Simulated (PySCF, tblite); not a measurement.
# C₅H₁₀BNO: geometry, infrared bands and NMR shifts

Wanted: the infrared bands and NMR shifts of C₅H₁₀BNO (`C[B@@H-]([NH3+])C#CCC=O`), by calculation.

The runs use tblite 0.8.0 and PySCF 2.14.0, with density-fitted response routines of our own; the level of theory stands in each step. All values are computed, except where a source is named. Atoms are numbered from 0 throughout.

### Step 1. The molecule as given

18 atoms, charge 0, multiplicity 1; geometry from: force field or distance geometry start.

Bonds of the start (Å): C0–B1 1.61, B1–N2 1.52, B1–C3 1.53, C3–C4 1.21, C4–C5 1.46, C5–C6 1.49, C6–O7 1.22, C0–H8 1.11, C0–H9 1.10, C0–H10 1.11, B1–H11 1.20, N2–H12 1.03, N2–H13 1.05, N2–H14 1.07, C5–H15 1.10, C5–H16 1.11, C6–H17 1.11.

### Step 2. Geometry optimisation with GFN2-xTB

The job: settings as JSON, then the geometry in Å.

```
{"job": {"kind": "relax", "xc": "GFN2-xTB", "basis": "xTB"}, "charge": 0, "multiplicity": 1}
C      2.230000    -1.243100    -0.582800
B      1.428100    -0.066600     0.160000
N      1.903400     1.311600    -0.260900
C     -0.052500    -0.172200    -0.193000
C     -1.227700    -0.253000    -0.447600
C     -2.643600    -0.360000    -0.778400
C     -3.385700     0.428100     0.241200
O     -3.396900     1.649400     0.157300
H      1.475500    -2.007900    -0.868900
H      2.771800    -0.887200    -1.474100
H      2.981000    -1.726900     0.073400
H      1.576900    -0.182400     1.346100
H      2.924200     1.404700    -0.296100
H      1.542300     1.520700    -1.227600
H      1.468000     2.067400     0.350800
H     -2.917000    -1.421000    -0.732900
H     -2.779100     0.056700    -1.800100
H     -3.907500    -0.111900     1.057100
```

On the command line:

```
$ OMP_NUM_THREADS=1 python probes_run.py task.json out
```

One launch serves the whole session: the jobs run in the order shown.

Log:

```text
step      E/eV     max force
  0    -650.75197    3.399
  1    -650.95576    2.564
  2    -650.98883    3.206
  3    -651.05083    1.543
  4    -651.08064    0.735
  5    -651.10128    0.424
  6    -651.12697    0.248
  7    -651.13440    0.223
  8    -651.14471    0.190
  9    -651.15045    0.161
 10    -651.15479    0.183
 11    -651.15791    0.137
 12    -651.16046    0.116
 13    -651.16243    0.091
 14    -651.16451    0.136
 15    -651.16724    0.161
 16    -651.17087    0.138
 17    -651.17478    0.142
 18    -651.17831    0.151
 19    -651.18173    0.160
 20    -651.18574    0.183
 21    -651.19021    0.139
 22    -651.19411    0.125
 23    -651.19711    0.123
 24    -651.19970    0.154
 25    -651.20232    0.142
 26    -651.20471    0.123
 27    -651.20655    0.121
 28    -651.20821    0.130
 29    -651.21017    0.156
 30    -651.21202    0.203
 31    -651.21425    0.123
 32    -651.21653    0.101
 33    -651.21936    0.194
 34    -651.22186    0.212
 35    -651.22521    0.143
 36    -651.22819    0.143
 37    -651.23123    0.154
 38    -651.23430    0.196
 39    -651.23614    0.494
 40    -651.24001    0.131
 41    -651.24221    0.083
 42    -651.24519    0.169
 43    -651.24623    0.115
 44    -651.24808    0.073
 45    -651.24926    0.078
 46    -651.25054    0.077
 47    -651.25198    0.097
 48    -651.25303    0.127
 49    -651.25435    0.099
 50    -651.25534    0.077
 51    -651.25664    0.067
 52    -651.25713    0.071
 53    -651.25789    0.065
 54    -651.25866    0.072
 55    -651.25976    0.076
 56    -651.26072    0.088
 57    -651.26105    0.081
 58    -651.26200    0.068
 59    -651.26262    0.071
 60    -651.26403    0.058
 61    -651.26462    0.060
 62    -651.26543    0.075
 63    -651.26607    0.064
 64    -651.26704    0.056
 65    -651.26758    0.051
 66    -651.26814    0.067
 67    -651.26870    0.065
 68    -651.26926    0.055
 69    -651.26970    0.048
 70    -651.27004    0.049
 71    -651.27036    0.050
 72    -651.27078    0.055
 73    -651.27143    0.058
 74    -651.27189    0.047
 75    -651.27224    0.036
 76    -651.27245    0.028
 77    -651.27264    0.036
 78    -651.27280    0.039
 79    -651.27291    0.025
 80    -651.27298    0.017
 81    -651.27305    0.022
 82    -651.27316    0.034
 83    -651.27334    0.061
 84    -651.27356    0.059
 85    -651.27376    0.060
 86    -651.27394    0.029
 87    -651.27416    0.043
 88    -651.27448    0.071
 89    -651.27482    0.071
 90    -651.27505    0.079
 91    -651.27520    0.028
 92    -651.27533    0.031
 93    -651.27544    0.035
 94    -651.27551    0.033
 95    -651.27556    0.027
 96    -651.27561    0.020
 97    -651.27566    0.017
 98    -651.27570    0.015
 99    -651.27572    0.012
100    -651.27574    0.010
```

Step by step: (not every step is listed)

```
step  energy from step 0 (eV)  largest force (eV/Å)
   0                   0.0000                3.3995
   1                  -0.2038                2.5636
   2                  -0.2369                3.2058
   3                  -0.2989                1.5426
   4                  -0.3287                0.7351
   5                  -0.3493                0.4243
   6                  -0.3750                0.2484
   7                  -0.3824                0.2230
   8                  -0.3927                0.1903
  16                  -0.4189                0.1377
  24                  -0.4477                0.1539
  32                  -0.4646                0.1009
  40                  -0.4880                0.1311
  48                  -0.5011                0.1275
  56                  -0.5087                0.0876
  64                  -0.5151                0.0558
  72                  -0.5188                0.0546
  80                  -0.5210                0.0166
  88                  -0.5225                0.0708
  95                  -0.5236                0.0267
  96                  -0.5236                0.0195
  97                  -0.5237                0.0168
  98                  -0.5237                0.0154
  99                  -0.5237                0.0124
 100                  -0.5238                0.0102
```

Close pairs (by a distance rule), those that changed most:

| bond | before (Å) | after (Å) | change (Å) |
| --- | --- | --- | --- |
| B1–N2 | 1.517 | 1.664 | +0.147 |
| N2–H14 | 1.065 | 1.014 | -0.051 |
| N2–H13 | 1.053 | 1.015 | -0.038 |
| B1–C3 | 1.526 | 1.553 | +0.027 |
| C0–H8 | 1.112 | 1.087 | -0.025 |
| C6–O7 | 1.224 | 1.201 | -0.023 |
| C5–H16 | 1.112 | 1.093 | -0.019 |
| C0–H10 | 1.108 | 1.090 | -0.018 |

The final coordinates are the input of the step that follows.

### Step 3. Harmonic vibrations with GFN2-xTB

The job: settings as JSON, then the geometry in Å.

```
{"job": {"kind": "ir", "xc": "GFN2-xTB", "basis": "xTB"}, "charge": 0, "multiplicity": 1}
C      2.271556    -1.250071    -0.638686
B      1.382005    -0.224364     0.250609
N      1.906894     1.297112    -0.172661
C     -0.119950    -0.237801    -0.143252
C     -1.277092    -0.279703    -0.471430
C     -2.688074    -0.296362    -0.846865
C     -3.391086     0.545018     0.176261
O     -3.886044     1.620331    -0.025517
H      1.981773    -2.279856    -0.446366
H      2.149890    -1.087129    -1.709927
H      3.336100    -1.175193    -0.414634
H      1.552997    -0.312739     1.426972
H      2.886868     1.393715     0.070664
H      1.787413     1.397787    -1.175597
H      1.350752     1.993576     0.311956
H     -3.060598    -1.323573    -0.813339
H     -2.825083     0.119032    -1.848533
H     -3.367082     0.106538     1.193931
```

Log:

```text
mode    cm-1     km/mol
  1      15.5     13.40
  2      36.1      8.69
  3      88.6      5.06
  4     105.7     15.32
  5     142.9      0.10
  6     169.2      2.66
  7     181.0      1.52
  8     263.5     11.06
  9     290.5      6.66
 10     381.6      5.07
 11     408.3      9.95
 12     415.1      9.26
 13     479.6     17.61
 14     592.0     41.44
 15     655.0     30.45
 16     687.6     26.98
 17     736.8     23.96
 18     847.4     16.40
 19     869.2     27.06
 20     907.7     13.52
 21     952.4      7.73
 22     977.0     61.33
 23    1031.6    149.84
 24    1045.0     47.45
 25    1069.0     78.81
 26    1122.9     46.35
 27    1169.2     84.74
 28    1217.0    209.41
 29    1235.6      1.77
 30    1380.5     22.93
 31    1405.3      1.59
 32    1422.3      3.82
 33    1488.5     46.72
 34    1495.2     49.12
 35    1525.6      0.80
 36    1536.1      1.76
 37    1778.8    449.89
 38    2335.4      7.43
 39    2444.9    231.70
 40    2757.4    134.35
 41    2951.3     21.73
 42    2968.4     31.40
 43    2988.6    115.56
 44    2996.6     87.32
 45    3047.0     38.80
 46    3411.1      5.37
 47    3430.7     14.40
 48    3438.1     11.28
```

The strongest bands and the atoms that carry them (share of the mass-weighted mode):

```
cm⁻¹  km/mol                                  atoms
1032   149.8                               H11 54 %
1169    84.7   B1 38 %, H11 13 %, H16 12 %, C3 10 %
1217   209.4  H13 30 %, H14 28 %, H12 28 %, N2 14 %
1779   449.9                       C6 60 %, O7 38 %
2445   231.7                               H11 93 %
2757   134.3                               H17 94 %
2989   115.6                      H10 56 %, H9 35 %
2997    87.3                      H9 57 %, H10 36 %
```

### Step 4. Nuclear shieldings: PBE0/pcSseg-1

Settings changed since step 3:

```diff
@@ -1,2 +1,2 @@
-{"job": {"kind": "ir", "xc": "GFN2-xTB", "basis": "xTB"}, "charge": 0, "multiplicity": 1}
+{"job": {"kind": "nmr", "xc": "PBE0", "basis": "pcSseg-1"}, "charge": 0, "multiplicity": 1}
 C      2.271556    -1.250071    -0.638686
```

With the program's defaults for keys left out, this is: GIAO PBE0/pcSseg-1 NMR shielding, non-relativistic, gas phase.

Log:

```text
coarse grid: 14864 points
cycle   1  E = -350.6379877389  dE =  1.034e+00  |g| = 8.990e-01  |ddm| = 3.857e+00
cycle   2  E = -350.2054265590  dE =  4.326e-01  |g| = 1.727e+00  |ddm| = 2.254e+00
cycle   3  E = -350.8102484422  dE = -6.048e-01  |g| = 2.443e-01  |ddm| = 1.555e+00
cycle   4  E = -350.8242103797  dE = -1.396e-02  |g| = 7.063e-02  |ddm| = 3.139e-01
cycle   5  E = -350.8250740044  dE = -8.636e-04  |g| = 3.791e-02  |ddm| = 8.109e-02
cycle   6  E = -350.8253875930  dE = -3.136e-04  |g| = 1.009e-02  |ddm| = 3.384e-02
cycle   7  E = -350.8254121572  dE = -2.456e-05  |g| = 2.379e-03  |ddm| = 9.048e-03
cycle   8  E = -350.8254133031  dE = -1.146e-06  |g| = 5.485e-04  |ddm| = 2.692e-03
final grid: 143168 points
cycle   9  E = -350.8782377525  dE = -3.695e-05  |g| = 1.256e-02  |ddm| = 4.296e-02
cycle  10  E = -350.8781758039  dE =  6.195e-05  |g| = 2.214e-02  |ddm| = 2.536e-02
cycle  11  E = -350.8782692300  dE = -9.343e-05  |g| = 2.998e-03  |ddm| = 1.562e-02
cycle  12  E = -350.8782710648  dE = -1.835e-06  |g| = 4.244e-04  |ddm| = 2.575e-03
cycle  13  E = -350.8782710878  dE = -2.298e-08  |g| = 2.942e-04  |ddm| = 5.554e-04
cycle  14  E = -350.8782711079  dE = -2.011e-08  |g| = 7.078e-05  |ddm| = 2.591e-04
cycle  15  E = -350.8782711091  dE = -1.208e-09  |g| = 1.227e-05  |ddm| = 7.395e-05
cycle  16  E = -350.8782711091  dE = -3.172e-11  |g| = 3.585e-06  |ddm| = 1.601e-05
converged SCF energy = -350.8782711091

GIAO shielding tensors (ppm)
atom      isotropic    diamagn.    paramagn.     s11        s22        s33       span
  0 C      179.746     249.169     -69.423    171.669    178.784    188.784     17.115
  1 B      121.923     189.457     -67.534    107.905    122.261    135.602     27.696
  2 N      210.449     318.619    -108.170    201.562    211.379    218.405     16.843
  3 C       74.829     260.196    -185.367    -30.196     -8.595    263.276    293.472
  4 C       93.932     279.319    -185.388      5.006     27.459    249.330    244.324
  5 C      148.571     250.300    -101.728    127.740    143.321    174.652     46.911
  6 C      -10.217     250.471    -260.688   -106.545    -16.528     92.422    198.967
  7 O     -339.223     395.050    -734.272   -920.591   -435.238    338.160   1258.751
  8 H       31.258      30.588       0.670     27.137     28.747     37.890     10.753
  9 H       32.069      31.612       0.457     28.947     30.462     36.799      7.852
 10 H       31.965      29.994       1.972     28.065     29.183     38.648     10.584
 11 H       29.068      31.827      -2.759     27.227     28.443     31.535      4.308
 12 H       29.138      29.155      -0.017     23.081     25.235     39.098     16.017
 13 H       29.234      31.889      -2.656     24.963     26.273     36.465     11.502
 14 H       28.708      32.063      -3.355     22.720     25.471     37.933     15.213
 15 H       28.342      28.881      -0.539     24.565     27.055     33.407      8.842
 16 H       28.659      30.116      -1.457     24.987     27.712     33.276      8.289
 17 H       22.049      28.930      -6.881     20.245     21.111     24.790      4.545
```

Run time: 47 s. Hardware: 1 thread of Arm Neoverse V1, shared host; peak memory 0.95 GiB.

Shifts follow as δ = σ(reference) − σ, with reference shieldings (ppm) from runs at the same level and on the same kind of geometry: ¹H TMS 31.72, ¹³C TMS 186.9, ¹⁵N NH3 267.7, ¹⁷O H2O 336.1, ¹¹B BF3·OEt2 100.1. The references are single molecules in the gas phase, so shifts against H2O, NH3, PH3, H3PO4 or CFCl3 are not on the usual liquid scales and can be off by tens of ppm. Atoms listed in one row are averaged.

```csv
atoms,environment,σ (ppm),δ (ppm),δ scaled to CDCl3
C6,aldehyde carbonyl carbon,-10.2,197.1,190.5
C3,alkyne carbon,74.8,112.1,107.5
C4,alkyne carbon,93.9,93.0,88.8
C5,sp3 CH2 α to a carbonyl,148.6,38.4,35.5
C0,methyl carbon bonded to B,179.7,7.2,5.1
H17,hydrogen on an aldehyde carbonyl carbon,22.05,9.67,9.22
H15,hydrogen on an sp3 CH2 α to a carbonyl,28.34,3.37,3.29
H16,hydrogen on an sp3 CH2 α to a carbonyl,28.66,3.06,2.99
"H12, H13, H14",hydrogen on a donor nitrogen of a Lewis adduct,29.03,2.69,–
H11,"hydrogen on a boron bonded to 2 C, N",29.07,2.65,–
"H8, H9, H10",hydrogen on a methyl carbon bonded to B,31.76,-0.05,0.06
B1,"boron bonded to 2 C, N, H",121.9,-21.9,–
N2,donor nitrogen of a Lewis adduct,210.4,57.3,–
O7,aldehyde oxygen,-339.2,675.3,–
```

The scaled column applies a straight-line fit of computed shieldings to shifts measured in CDCl3 (root-mean-square error 0.16 ppm for H, 1.9 ppm for C).

The run also stored atomic charges by several schemes (e):

```
atoms  Mulliken    IAO  Hirshfeld  ESP fit
   C0     -0.49  -0.55      -0.21    -0.76
   B1      0.21  -0.06       0.03     0.87
   N2     -0.34  -0.43      -0.08    -0.93
   C3     -0.19  -0.14      -0.14    -0.65
   C4     -0.26  -0.10      -0.08     0.13
   C5     -0.17  -0.32      -0.07    -0.24
   C6      0.23   0.28       0.14     0.48
   O7     -0.35  -0.39      -0.23    -0.46
```

Mayer bond orders: C0–B1 0.98, B1–N2 0.55, B1–C3 0.95, C3–C4 2.66, C4–C5 1.04, C5–C6 0.99, C6–O7 2.02.

### Step 5. What came out

| quantity | value |
| --- | --- |
| strongest single infrared mode (GFN2-xTB) | 1779 cm⁻¹, 450 km/mol |
| zero-point energy (GFN2-xTB) | 89.9 kcal/mol |
| ¹³C shifts against TMS (PBE0/pcSseg-1) | 197.1, 112.1, 93.0, 38.4, 7.2 ppm |
| ¹H shifts against TMS (PBE0/pcSseg-1, means over atoms taken as alike) | 9.67, 3.37, 3.06, 2.69, 2.65, -0.05 ppm |
| ¹¹B shifts against BF3·OEt2 (PBE0/pcSseg-1) | -21.9 ppm |
| ¹⁵N shifts against NH3 (PBE0/pcSseg-1) | 57.3 ppm |
| ¹⁷O shifts against H2O (PBE0/pcSseg-1) | 675.3 ppm |

In words: Over 100 steps the energy fell by 0.524 eV; of the close pairs, B1–N2 changed most, 1.517 to 1.664 Å. No mode is imaginary among the 48: a minimum at this level. The strongest single mode, at 1779 cm⁻¹, moves mainly C6 and O7. Unscaled tight-binding wavenumbers are off by several per cent, some by more. Its intensities can rank the bands wrongly. C6 (aldehyde carbonyl carbon) lies farthest downfield among carbon, at 197.1 ppm; the double bond to the heteroatom, with no lone-pair donor beside it, deshields it most. The most deshielded hydrogen is H17 (hydrogen on an aldehyde carbonyl carbon), at 9.67 ppm: the formyl region, downfield of aromatic protons. At PBE0/pcSseg-1: The largest span, 1259 ppm, is at O7, where the paramagnetic term is -734 ppm.
